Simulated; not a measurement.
# Zr2N3: a trial structure relaxed, part 3 of 3

Aim: relax Zr2N3 from this start, A-type sesquioxide type (P-3m1, No. 164), and see where it ends.

DFT PBE, scalar-relativistic, plane waves, PAW. The steps go on from the part before.

## Step 5: Variant: lower_state_search standard

input.yaml reads:

```yaml
crystal:
  lattice:
    - [3.4965034959, 0.0, 0.0]
    - [-1.748251748, 3.0280608519, 0.0]
    - [0.0, 0.0, 5.7927339004]
  atoms:
    - { symbol: Zr, position: [0.3333333333, 0.6666666667, 0.2505463213] }
    - { symbol: Zr, position: [0.6666666667, 0.3333333333, 0.7494536787] }
    - { symbol: "N", position: [0.0, 0.0, 0.0] }
    - { symbol: "N", position: [0.3333333333, 0.6666666667, 0.6460598385] }
    - { symbol: "N", position: [0.6666666667, 0.3333333333, 0.3539401615] }
basis:
  ecutwfc: 420
kpoints:
  mp_grid: { grid: [12, 12, 8] }
hamiltonian:
  xc: pbe
scf:
  occupations: { method: gaussian, width: 0.1 }
  lower_state_search: standard
output:
  forces: true
  eigenvalues: true
  stress: true
```

Started as:

```sh
$ dft run input.yaml --threads 1 --pin off --max-ram 2560MiB --backend cpu --events-out ev --progress --plain --runs-dir out
```

Log, cut to the lines that bear on the results:

```text
Warning: RAYON_NUM_THREADS=1 ignored (pool sized by the plan → 1); use --threads N
[...]
Pseudopotentials: kind: paw
Pseudopotential: Zr, paw, valence charge 12, recommended cutoff 420 eV (normal), Zr.paw
Pseudopotential: N, paw, valence charge 5, recommended cutoff 420 eV (normal), N.paw
Functional definition: PBE
[...]
Crystal: 5 atoms, lattice volume = 61.331 Å³
[...]
  atom   2  Zr     0.00000000     0.00000000     0.00045083
  atom   3  N     -0.00000000    -0.00000000     0.00000000
  atom   4  N     -0.00000000    -0.00000000    -0.00036127
  atom   5  N      0.00000000     0.00000000     0.00036127
[...]
--- Stress (GPa, compression-positive) ---
        0.004817      -0.000000      -0.000000
       -0.000000       0.004817      -0.000000
        0.000000      -0.000000      -0.018625
  P = ⅓ Tr σ = -0.0030 GPa (-0.030 kbar)
--- Band table (eV; the first three rows and the last of 131) ---
[... band rows left out ...]
[...]
```

Run time: 8.6 s. Hardware: 1 thread of Intel Xeon Platinum 8375C at 2.90GHz (Ice Lake), shared host; peak memory 0.47 GiB.

```tsv
run	ending	energy change	pressure (GPa)	gap (eV)	force (eV/Å)	cycles	time
step 4	converged	0	0.0	0.00	0.00	-	76 s
variant	converged	0.0 meV/atom	0.0	0.00	0.00	7	8.6 s
```

The changed input (search for lower states) leaves the energy the same to the digits printed.

## Step 6: Results

The summary covers parts 1 to 3. Changes of volume or cell count from the first structure of part 1.

Formation energies count from the elements, computed with the same settings in runs not shown here.

```
                          quantity                                                                       value
                              cell  a = 3.497 Å, b = 3.497 Å, c = 5.793 Å, α = 90.00°, β = 90.00°, γ = 120.00°
                       space group                                                             P-3m1 (No. 164)
                            volume                                                               12.27 Å³/atom
                   gap on the mesh                                                                none (metal)
formation energy from the elements                                                              -1.128 eV/atom
```

What this shows: The space group stayed P-3m1, and from the first guess the volume went from 10.49 to 12.27 Å³/atom. With -1.13 eV/atom it lies under the elements, which doesn't yet make it stable against other compounds of them. Spin polarisation is off in the runs that give these values; a magnetic solution could lie lower.
